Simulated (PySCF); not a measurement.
# CoBr₆ (-2): ligand-field states

What do calculations give for the ligand-field states of CoBr₆ (-2)?

Computed with PySCF 2.14.0 and routines of our own; the level stands in each step. Atoms count from 0.

## 1. The starting structure

7 atoms, charge -2, states of the metal's open shell are computed; geometry from: model geometry, bond lengths from ionic radii.

## 2. Ligand-field states: state-averaged CASSCF in water

The job: settings as JSON, then the geometry in Å.

```
{"job": {"kind": "lf", "basis": {"metal": "x2c-TZVPall", "ligand": "x2c-SVPall"}, "nevpt": true, "solvent": "water"}, "charge": -2, "metal": "Co", "open_shell": "d5"}
Co     0.000000     0.000000     0.000000
Br     1.689985    -0.975713     1.379867
Br     0.000000     1.951427     1.379867
Br    -1.689985    -0.975713     1.379867
Br     1.689985     0.975713    -1.379867
Br    -1.689985     0.975713    -1.379867
Br    -0.000000    -1.951427    -1.379867
```

With the program's defaults for keys left out, this is: state-averaged CASSCF of the metal d shell, SC-NEVPT2 on the averaged canonical orbitals, state-interaction spin-orbit coupling.

The run is started by

```sh
$ OMP_NUM_THREADS=1 python lf_run.py task.json out
```

The driver reads the jobs from task.json and runs them one after another.

Standard output:

```text
basis functions 240, electrons 239, active (5e, 5o)
stage 1: DIIS on the effective Fock matrix, level shift 0.30
cycle   1  E = -17003.6148968485  dE = -1.700e+04  max|g| = 4.184e+00
cycle   2  E = -17007.4675324323  dE = -3.853e+00  max|g| = 3.618e+00
cycle   3  E = -17006.5903117958  dE =  8.772e-01  max|g| = 3.011e+00
cycle   4  E = -17014.6984946077  dE = -8.108e+00  max|g| = 8.855e-01
cycle   5  E = -17013.6985519691  dE =  9.999e-01  max|g| = 9.458e-01
cycle   6  E = -17014.8839582901  dE = -1.185e+00  max|g| = 6.721e-01
cycle   7  E = -17013.5861437014  dE =  1.298e+00  max|g| = 9.776e-01
cycle   8  E = -17014.4129746465  dE = -8.268e-01  max|g| = 8.935e-01
cycle   9  E = -17014.6110965999  dE = -1.981e-01  max|g| = 7.788e-01
cycle  10  E = -17014.5124931139  dE =  9.860e-02  max|g| = 8.364e-01
cycle  11  E = -17014.4163785691  dE =  9.611e-02  max|g| = 8.979e-01
cycle  12  E = -17014.1236060729  dE =  2.928e-01  max|g| = 1.009e+00
cycle  13  E = -17014.2135562113  dE = -8.995e-02  max|g| = 1.016e+00
cycle  14  E = -17014.4422367387  dE = -2.287e-01  max|g| = 8.673e-01
cycle  15  E = -17014.5606166048  dE = -1.184e-01  max|g| = 7.299e-01
stage 2: quasi-Newton rotations from the point of smallest gradient
cycle  17  E = -17015.2581689323  dE = -3.742e-01  max|g| = 3.556e-01
cycle  18  E = -17015.5072126105  dE = -2.490e-01  max|g| = 3.250e-01
cycle  20  E = -17015.6987508353  dE = -1.915e-01  max|g| = 1.778e-01
cycle  21  E = -17015.8026901933  dE = -1.039e-01  max|g| = 3.010e-01
cycle  24  E = -17015.8564954834  dE = -5.381e-02  max|g| = 9.927e-02
cycle  25  E = -17015.8907599071  dE = -3.426e-02  max|g| = 3.780e-02
cycle  26  E = -17015.8982239736  dE = -7.464e-03  max|g| = 1.530e-02
cycle  27  E = -17015.8986277115  dE = -4.037e-04  max|g| = 3.990e-03
cycle  28  E = -17015.8987142030  dE = -8.649e-05  max|g| = 2.029e-03
cycle  29  E = -17015.8987364191  dE = -2.222e-05  max|g| = 1.391e-03
cycle  30  E = -17015.8987433569  dE = -6.938e-06  max|g| = 4.620e-04
cycle  31  E = -17015.8987445778  dE = -1.221e-06  max|g| = 2.329e-04
cycle  32  E = -17015.8987446535  dE = -7.572e-08  max|g| = 3.679e-05
cycle  33  E = -17015.8987446565  dE = -2.998e-09  max|g| = 9.742e-06
converged average energy = -17015.8987446565

 mult deg   label        CASSCF/cm-1   NEVPT2/cm-1
   4   3   4T1g                0.0           0.0
   2   3   2T2g            38804.7        6201.7
   2   3   2T1g             7761.7        8655.9
   4   3   4T2g             4580.1        9634.2
   2   3   2T2g            13985.8       15446.0
   2   1   2A2g            13712.8       19320.1
   2   1   2F              35561.3       30306.2
   2   1   2F              35552.3       30389.9
   6   1   6A1g           -18892.8       30416.8
   2   1   2F              35552.3       30418.5
   2   3   2T1g            18678.7       33471.1
   2   3   2T2g            14597.3       33971.3
   2   1   2A1g            29285.4       34871.0
   2   3   2T2g            53012.1       39395.2
   4   2   4Eg             -1233.7       41029.3
   4   1   4A1g            -2786.1       41533.6
   2   2   2Eg             18340.0       43229.2
   4   1   4A2g             7381.1       44549.0
   2   2   2Eg             15097.1       46335.0
   2   2   2Eg             21258.0       47165.5
   2   1   2A1g             5932.2       48112.3
   2   3   2T2g            17632.8       48372.0
   2   2   2Eg             49204.0       48985.4
   4   3   4T2g            11067.5       50654.1
   2   1   2A1g            20615.6       52030.2
   2   3   2T2g            22290.4       52476.6
   4   2   4Eg             10602.3       55882.7
   2   1   2G              59823.7       56047.3
   2   1   2A2g            23011.6       56303.9
   2   3   2T1g            22728.3       56735.7
   2   1   2G              59840.9       56965.6
   2   1   2G              59840.1       56969.9
   4   1   4F              48861.1       58184.3
   4   1   4F              48880.9       59702.4
   4   1   4F              48880.4       59706.2
   2   2   2Eg             29691.8       60976.1
   2   1   2H              21966.2       62019.1
   2   1   2H              21957.0       62032.8
   2   1   2H              21957.7       62035.8
   2   1   2D              92031.4       62071.8
   2   1   2D              92049.2       62087.7
   4   3   4T1g            43860.4       62550.7
   2   3   2T1g            52253.7       63960.6
   2   1   2A1g            71402.1       64974.8
   2   1   2P              71952.2       66793.0
   4   3   4T1g            25247.7       66804.5
   2   1   2P              71966.5       67270.4
   2   1   2P              71968.2       67271.2
   2   3   2T1g            36613.0       67776.6
   2   3   2T2g            64542.6       69426.0
   2   2   2Eg             63314.8       70404.6
   2   1   2A2g            58117.7       72350.8
   2   3   2T1g            44024.7       72388.5
   2   3   2T2g           127533.2      317956.0

spin-orbit levels / cm-1
      0.00  x2  4T1g 1.00
      0.17  x2  4T1g 1.00
     11.28  x2  4T1g 1.00
    234.59  x2  4T1g 1.00
    234.77  x2  4T1g 1.00
    373.32  x2  4T1g 1.00
   6146.45  x2  2T2g 1.00
   6452.39  x2  2T2g 1.00
   6452.52  x2  2T2g 1.00
   8668.27  x2  2T1g 0.99
   8668.37  x2  2T1g 0.99
   8994.40  x2  2T1g 0.95 4T2g 0.05
   9726.40  x2  4T2g 0.99
   9726.46  x2  4T2g 0.99
   9748.41  x2  4T2g 0.95 2T1g 0.05
   9833.60  x2  4T2g 1.00
   9833.64  x2  4T2g 1.00
   9905.76  x2  4T2g 1.00
  15471.87  x2  2T2g 1.00
  15686.13  x2  2T2g 1.00
  15686.27  x2  2T2g 1.00
  19491.25  x2  2A2g 1.00
  30246.34  x2  2F 0.46 2F 0.29 2F 0.25
  30566.27  x2  6A1g 1.00
  30566.31  x2  6A1g 1.00
  30566.33  x2  6A1g 1.00
  30601.41  x2  2F 0.53 2F 0.34 2F 0.13
  30664.31  x2  2F 0.62 2F 0.37
  33498.48  x2  2T1g 0.93 2T2g 0.06
  33498.88  x2  2T1g 0.93 2T2g 0.06
```

Wall time 1.7 min (1 thread of Arm Neoverse V1, shared host); peak memory 0.84 GiB.

Warnings kept with the result: an active orbital is not mainly the metal shell.

An active orbital is only 47 % metal, under the run's own bar for a metal shell, so levels, ζ, ground spin and magnetism of this run may not be those of the metal's shell and are not read here.

## 3. Ligand-field states: state-averaged CASSCF (polar angle and twist at [50, 60]°) in water

The job: settings as JSON, then the geometry in Å.

```
{"job": {"kind": "lf", "basis": {"metal": "x2c-TZVPall", "ligand": "x2c-SVPall"}, "nevpt": true, "solvent": "water", "reuse": true}, "charge": -2, "metal": "Co", "open_shell": "d5"}
Co     0.000000     0.000000     0.000000
Br     1.585559    -0.915423     1.536262
Br     0.000000     1.830846     1.536262
Br    -1.585559    -0.915423     1.536262
Br     1.585559     0.915423    -1.536262
Br    -1.585559     0.915423    -1.536262
Br    -0.000000    -1.830846    -1.536262
```

Level: state-averaged CASSCF of the metal d shell, SC-NEVPT2 on the averaged canonical orbitals, state-interaction spin-orbit coupling.

Standard output:

```text
basis functions 240, electrons 239, active (5e, 5o)
start from the orbitals of the previous structure
stage 1: DIIS on the effective Fock matrix, level shift 0.30
cycle   1  E = -17012.2176951836  dE = -1.701e+04  max|g| = 1.991e+00
cycle   2  E = -17014.9669055096  dE = -2.749e+00  max|g| = 4.651e-01
cycle   3  E = -17015.1996191072  dE = -2.327e-01  max|g| = 1.440e-01
cycle   4  E = -17015.1734384634  dE =  2.618e-02  max|g| = 2.649e-01
cycle   5  E = -17014.9131702224  dE =  2.603e-01  max|g| = 5.457e-01
cycle   6  E = -17015.2424721529  dE = -3.293e-01  max|g| = 9.366e-02
cycle   7  E = -17015.1205613743  dE =  1.219e-01  max|g| = 3.268e-01
cycle   8  E = -17015.2057678976  dE = -8.521e-02  max|g| = 1.907e-01
cycle   9  E = -17015.1052474975  dE =  1.005e-01  max|g| = 2.977e-01
cycle  10  E = -17015.1939507242  dE = -8.870e-02  max|g| = 2.143e-01
cycle  11  E = -17015.1562176454  dE =  3.773e-02  max|g| = 2.754e-01
cycle  12  E = -17015.2120904292  dE = -5.587e-02  max|g| = 2.071e-01
cycle  13  E = -17015.2197420164  dE = -7.652e-03  max|g| = 1.967e-01
cycle  14  E = -17015.2243612856  dE = -4.619e-03  max|g| = 1.703e-01
cycle  15  E = -17015.1462935867  dE =  7.807e-02  max|g| = 2.869e-01
stage 2: quasi-Newton rotations from the point of smallest gradient
cycle  17  E = -17015.2816086874  dE = -3.914e-02  max|g| = 4.032e-01
cycle  18  E = -17015.5102722315  dE = -2.287e-01  max|g| = 3.296e-01
cycle  20  E = -17015.7676200971  dE = -2.573e-01  max|g| = 1.483e-01
cycle  21  E = -17015.8089638151  dE = -4.134e-02  max|g| = 2.685e-01
cycle  24  E = -17015.8626060264  dE = -5.364e-02  max|g| = 6.155e-02
cycle  25  E = -17015.8720033793  dE = -9.397e-03  max|g| = 2.714e-02
cycle  26  E = -17015.8750563271  dE = -3.053e-03  max|g| = 8.219e-03
cycle  27  E = -17015.8752421220  dE = -1.858e-04  max|g| = 3.820e-03
cycle  28  E = -17015.8753271645  dE = -8.504e-05  max|g| = 1.756e-03
cycle  29  E = -17015.8753515026  dE = -2.434e-05  max|g| = 1.149e-03
cycle  30  E = -17015.8753588091  dE = -7.307e-06  max|g| = 3.320e-04
cycle  31  E = -17015.8753595634  dE = -7.543e-07  max|g| = 1.809e-04
cycle  32  E = -17015.8753597707  dE = -2.074e-07  max|g| = 1.092e-04
cycle  33  E = -17015.8753598643  dE = -9.357e-08  max|g| = 6.625e-05
cycle  34  E = -17015.8753598923  dE = -2.797e-08  max|g| = 2.939e-05
cycle  35  E = -17015.8753598976  dE = -5.304e-09  max|g| = 1.424e-05
cycle  36  E = -17015.8753598991  dE = -1.466e-09  max|g| = 7.686e-06
converged average energy = -17015.8753598991

 mult deg   label        CASSCF/cm-1   NEVPT2/cm-1
   2   1   2A1g                0.0           0.0
   2   2   2Eg            -93123.6      633831.9
   4   1   4A2g          -132943.3      646063.0
   4   2   4Eg           -132798.2      646260.5
   2   1   2A1g           -93201.2      648514.0
   2   1   2A2g          -125246.1      653526.3
   2   2   2Eg           -125345.3      654174.3
   4   2   4Eg           -128262.9      656402.9
   4   1   4A1g          -128637.1      656673.3
   2   1   2A1g           -80484.2      657207.1
   2   2   2Eg           -119105.8      662978.7
   2   1   2A2g          -119265.8      666343.4
   2   1   2A1g          -119412.5      669227.6
   2   2   2Eg            -79143.4      669908.1
   2   1   2A1g          -118727.3      676612.8
   6   1   6A1g          -152364.2      677192.4
   2   1   2A1g          -103940.4      679040.6
   2   2   2Eg           -118699.7      682045.7
   2   1   2A2g          -114369.1      682551.2
   2   2   2Eg           -115454.3      686133.8
   4   2   4Eg           -135222.5      686286.6
   2   2   2Eg           -114072.3      686660.6
   4   1   4A1g          -136764.1      687427.9
   2   2   2Eg           -112320.7      689343.7
   4   1   4A2g          -126633.4      690118.2
   2   2   2Eg            -83844.4      693285.2
   2   2   2Eg           -115843.9      693500.9
   2   1   2A1g          -128219.7      693773.7
   2   1   2A1g          -116019.6      694546.5
   2   2   2Eg           -118411.9      694704.0
   4   1   4A1g          -122063.8      696174.8
   2   1   2A1g          -110678.1      696576.9
   4   2   4Eg           -122373.9      697049.2
   2   1   2A1g          -113094.5      698730.6
   2   1   2A1g           -97010.0      699145.0
   2   2   2Eg           -110730.7      700079.9
   2   2   2Eg            -72713.4      700676.1
   2   2   2Eg           -111285.1      700905.1
   4   2   4Eg           -123210.1      701465.6
   2   1   2A2g          -109997.8      701909.6
   2   1   2D             -40336.4      702345.2
   2   1   2D             -40351.0      702409.9
   2   1   2A1g           -72912.4      703185.7
   2   1   2A2g          -111931.7      703551.9
   4   1   4A1g           -83385.4      704614.1
   2   2   2Eg           -111866.6      704772.5
   2   1   2A2g          -111579.8      704847.9
   4   1   4F             -83539.1      705840.2
   4   1   4F             -83530.9      705840.6
   2   2   2Eg           -104122.9      706324.0
   2   2   2Eg            -97769.5      706871.6
   2   1   2A2g           -80236.5      707724.4
   4   1   4A2g           -87877.5      707793.1
   2   1   2A1g           -61111.0      708783.7
   4   2   4Eg            -88690.3      708804.1
   2   2   2Eg            -80419.8      709523.6
   2   1   2P             -60592.8      711300.2
   2   1   2P             -60602.4      711321.2
   2   1   2A2g           -61115.4      711729.4
   2   1   2A2g           -98101.0      712693.7

spin-orbit levels / cm-1
      0.00  x2  2A1g 1.00
 633712.51  x2  2Eg 1.00
 633933.86  x2  2Eg 1.00
 645966.75  x2  4A2g 0.81 4Eg 0.19
 645993.23  x2  4A2g 0.78 4Eg 0.22
 646112.60  x2  4Eg 1.00
 646259.13  x2  4Eg 0.78 4A2g 0.22
 646323.70  x2  4Eg 0.95 4A2g 0.05
 646424.05  x2  4Eg 0.86 4A2g 0.14
 648516.79  x2  2A1g 1.00
 653471.53  x2  2A2g 0.96 2Eg 0.03
 654038.59  x2  2Eg 1.00
 654306.60  x2  2Eg 0.96 2A2g 0.03
 656330.54  x2  4Eg 1.00
 656364.39  x2  4Eg 0.97
 656410.80  x2  4Eg 0.95 4A1g 0.05
 656469.70  x2  4Eg 0.97
 656680.73  x2  4A1g 0.97
 656699.96  x2  4A1g 0.92 4Eg 0.07
 657203.78  x2  2A1g 0.99
 662885.27  x2  2Eg 1.00
 663069.69  x2  2Eg 1.00
 666353.87  x2  2A2g 1.00
 669231.08  x2  2A1g 1.00
 669853.29  x2  2Eg 1.00
 669949.48  x2  2Eg 1.00
 676603.30  x2  2A1g 1.00
 677180.81  x2  6A1g 1.00
 677182.44  x2  6A1g 1.00
 677185.74  x2  6A1g 1.00
```

It took 96 s on 1 thread of Arm Neoverse V1, shared host; peak memory 0.79 GiB.

Warnings kept with the result: an active orbital is not mainly the metal shell.

An active orbital is only 60 % metal, under the run's own bar for a metal shell, so levels, ζ, ground spin and magnetism of this run may not be those of the metal's shell and are not read here.

## 4. Ligand-field states: state-averaged CASSCF (polar angle and twist at [59, 60]°) in water

The job: settings as JSON, then the geometry in Å.

```
{"job": {"kind": "lf", "basis": {"metal": "x2c-TZVPall", "ligand": "x2c-SVPall"}, "nevpt": true, "solvent": "water", "reuse": true}, "charge": -2, "metal": "Co", "open_shell": "d5"}
Co     0.000000     0.000000     0.000000
Br     1.774165    -1.024315     1.230941
Br     0.000000     2.048630     1.230941
Br    -1.774165    -1.024315     1.230941
Br     1.774165     1.024315    -1.230941
Br    -1.774165     1.024315    -1.230941
Br    -0.000000    -2.048630    -1.230941
```

Level: state-averaged CASSCF of the metal d shell, SC-NEVPT2 on the averaged canonical orbitals, state-interaction spin-orbit coupling.

Standard output:

```text
basis functions 240, electrons 239, active (5e, 5o)
start from the orbitals of the previous structure
stage 1: DIIS on the effective Fock matrix, level shift 0.30
cycle   1  E = -17007.7656546620  dE = -1.701e+04  max|g| = 4.089e+00
cycle   2  E = -17014.5996104328  dE = -6.834e+00  max|g| = 4.970e-01
cycle   3  E = -17015.1147534317  dE = -5.151e-01  max|g| = 3.596e-01
cycle   4  E = -17015.3006899896  dE = -1.859e-01  max|g| = 1.722e-01
cycle   5  E = -17014.7201793220  dE =  5.805e-01  max|g| = 8.490e-01
cycle   6  E = -17014.6048417644  dE =  1.153e-01  max|g| = 7.759e-01
cycle   7  E = -17014.0668842998  dE =  5.380e-01  max|g| = 1.025e+00
cycle   8  E = -17012.3614717328  dE =  1.705e+00  max|g| = 1.749e+00
cycle   9  E = -17011.7281467672  dE =  6.333e-01  max|g| = 1.906e+00
cycle  10  E = -17011.9990433999  dE = -2.709e-01  max|g| = 1.903e+00
cycle  11  E = -17012.3895554215  dE = -3.905e-01  max|g| = 1.904e+00
cycle  12  E = -17012.3593861543  dE =  3.017e-02  max|g| = 1.912e+00
cycle  13  E = -17012.4094372269  dE = -5.005e-02  max|g| = 1.831e+00
cycle  14  E = -17011.4823344649  dE =  9.271e-01  max|g| = 2.114e+00
cycle  15  E = -17012.6806678178  dE = -1.198e+00  max|g| = 1.682e+00
stage 2: quasi-Newton rotations from the point of smallest gradient
cycle  17  E = -17015.5193028248  dE = -2.186e-01  max|g| = 2.325e-01
cycle  18  E = -17015.7262766663  dE = -2.070e-01  max|g| = 1.846e-01
cycle  20  E = -17015.8409711406  dE = -1.147e-01  max|g| = 1.007e-01
cycle  21  E = -17015.8783115528  dE = -3.734e-02  max|g| = 3.412e-02
cycle  22  E = -17015.8800836033  dE = -1.772e-03  max|g| = 3.157e-02
cycle  24  E = -17015.8810589783  dE = -9.754e-04  max|g| = 1.615e-02
cycle  25  E = -17015.8813981998  dE = -3.392e-04  max|g| = 3.116e-03
cycle  26  E = -17015.8814354019  dE = -3.720e-05  max|g| = 1.590e-03
cycle  27  E = -17015.8814414511  dE = -6.049e-06  max|g| = 4.846e-04
cycle  28  E = -17015.8814422356  dE = -7.845e-07  max|g| = 2.672e-04
cycle  29  E = -17015.8814424762  dE = -2.406e-07  max|g| = 9.691e-05
cycle  30  E = -17015.8814425179  dE = -4.175e-08  max|g| = 6.565e-05
cycle  31  E = -17015.8814425280  dE = -1.011e-08  max|g| = 1.571e-05
cycle  32  E = -17015.8814425285  dE = -4.802e-10  max|g| = 4.952e-06
converged average energy = -17015.8814425285

 mult deg   label        CASSCF/cm-1   NEVPT2/cm-1
   2   1   2A1g                0.0           0.0
   2   2   2Eg              -312.6       16206.7
   4   1   4A2g           -39654.4       18053.7
   4   2   4Eg            -39643.8       18768.4
   2   2   2Eg            -32061.8       26121.1
   2   1   2A2g           -32065.2       26591.5
   4   2   4Eg            -35329.0       28512.2
   4   1   4A1g           -34813.1       28554.7
   2   2   2Eg            -26032.1       35986.9
   2   1   2A1g           -25674.1       36862.7
   2   1   2A2g           -26047.8       38265.8
   2   1   2A1g            14350.8       48545.0
   6   1   6A1g           -59007.8       49173.2
   2   1   2A1g           -10667.2       51756.6
   2   1   2A2g           -21368.3       52297.8
   2   1   2A1g           -25138.2       52550.6
   2   2   2Eg            -25507.3       52589.4
   2   2   2Eg             13143.3       56386.8
   2   2   2Eg            -20757.0       58117.9
   4   2   4Eg            -41776.3       58256.6
   4   1   4A1g           -43308.4       59529.7
   2   2   2Eg            -22005.9       59937.9
   4   1   4A2g           -33168.9       62372.6
   2   1   2A1g           -22422.8       64750.9
   2   2   2Eg            -18999.9       64821.0
   2   2   2Eg            -22693.6       65529.4
   2   1   2A1g           -34725.0       65908.3
   2   2   2Eg            -25104.7       65930.3
   2   2   2Eg              9367.7       65949.0
   4   1   4A1g           -29450.0       68135.0
   4   2   4Eg            -28715.0       68947.0
   2   1   2A1g           -18471.4       69231.1
   2   1   2A1g           -19771.8       70372.9
   2   2   2Eg            -17543.4       70501.2
   2   1   2A1g            20636.6       71791.6
   2   2   2Eg            -17431.8       72866.5
   2   2   2Eg             12687.8       73017.3
   2   1   2A2g           -16587.7       73933.0
   4   2   4Eg            -29778.9       74043.9
   2   2   2Eg             -3778.4       74451.2
   2   2   2Eg             20236.6       75234.6
   2   1   2D              52741.1       75396.9
   2   1   2D              52727.8       75461.6
   2   1   2A2g           -17854.6       75758.5
   2   1   2A1g            -4644.9       77181.1
   4   1   4F               9633.2       77561.0
   4   1   4F               9624.8       77570.6
   4   1   4A1g             9516.6       77597.6
   2   2   2Eg            -18374.3       77624.2
   2   1   2A2g           -18501.6       77962.6
   2   1   2D             -10715.6       78503.3
   2   1   2D             -10715.4       78617.8
   4   2   4Eg              4888.9       80671.2
   2   2   2Eg             -4413.5       80779.3
   4   1   4A2g             4179.7       80865.5
   2   1   2A1g            31999.2       81345.1
   2   1   2A2g            12754.7       81419.7
   2   2   2Eg             32217.0       83890.9
   2   1   2A2g            32778.8       83932.1
   4   2   4Eg            -15377.3       85045.3

spin-orbit levels / cm-1
      0.00  x2  2A1g 1.00
  16077.77  x2  2Eg 1.00
  16316.13  x2  2Eg 0.99
  18016.33  x2  4A2g 0.96 4Eg 0.04
  18029.10  x2  4A2g 0.97
  18642.68  x2  4Eg 1.00
  18741.20  x2  4Eg 0.97
  18822.45  x2  4Eg 0.98
  18913.47  x2  4Eg 0.97
  26003.64  x2  2Eg 0.99
  26136.90  x2  2Eg 0.87 2A2g 0.12
  26649.76  x2  2A2g 0.88 2Eg 0.12
  28457.58  x2  4Eg 0.95 4A1g 0.05
  28476.17  x2  4Eg 0.57 4A1g 0.42
  28476.42  x2  4Eg 0.71 4A1g 0.29
  28563.86  x2  4Eg 0.97 4A1g 0.03
  28589.85  x2  4A1g 0.73 4Eg 0.27
  28643.26  x2  4Eg 0.52 4A1g 0.48
  35958.33  x2  2Eg 0.98
  36028.47  x2  2Eg 1.00
  36873.39  x2  2A1g 0.98
  38293.31  x2  2A2g 0.99
  48537.51  x2  2A1g 1.00
  49170.82  x2  6A1g 1.00
  49171.09  x2  6A1g 1.00
  49171.73  x2  6A1g 1.00
  51763.21  x2  2A1g 1.00
  52280.80  x2  2A2g 0.96 2Eg 0.04
  52487.01  x2  2A1g 0.74 2Eg 0.25
  52516.78  x2  2Eg 1.00
```

Wall time 86 s (1 thread of Arm Neoverse V1, shared host); peak memory 0.79 GiB.

Warnings kept with the result: an active orbital is not mainly the metal shell.

An active orbital is only 46 % metal, under the run's own bar for a metal shell, so levels, ζ, ground spin and magnetism of this run may not be those of the metal's shell and are not read here.

(Part 1 of 3 ends here.)
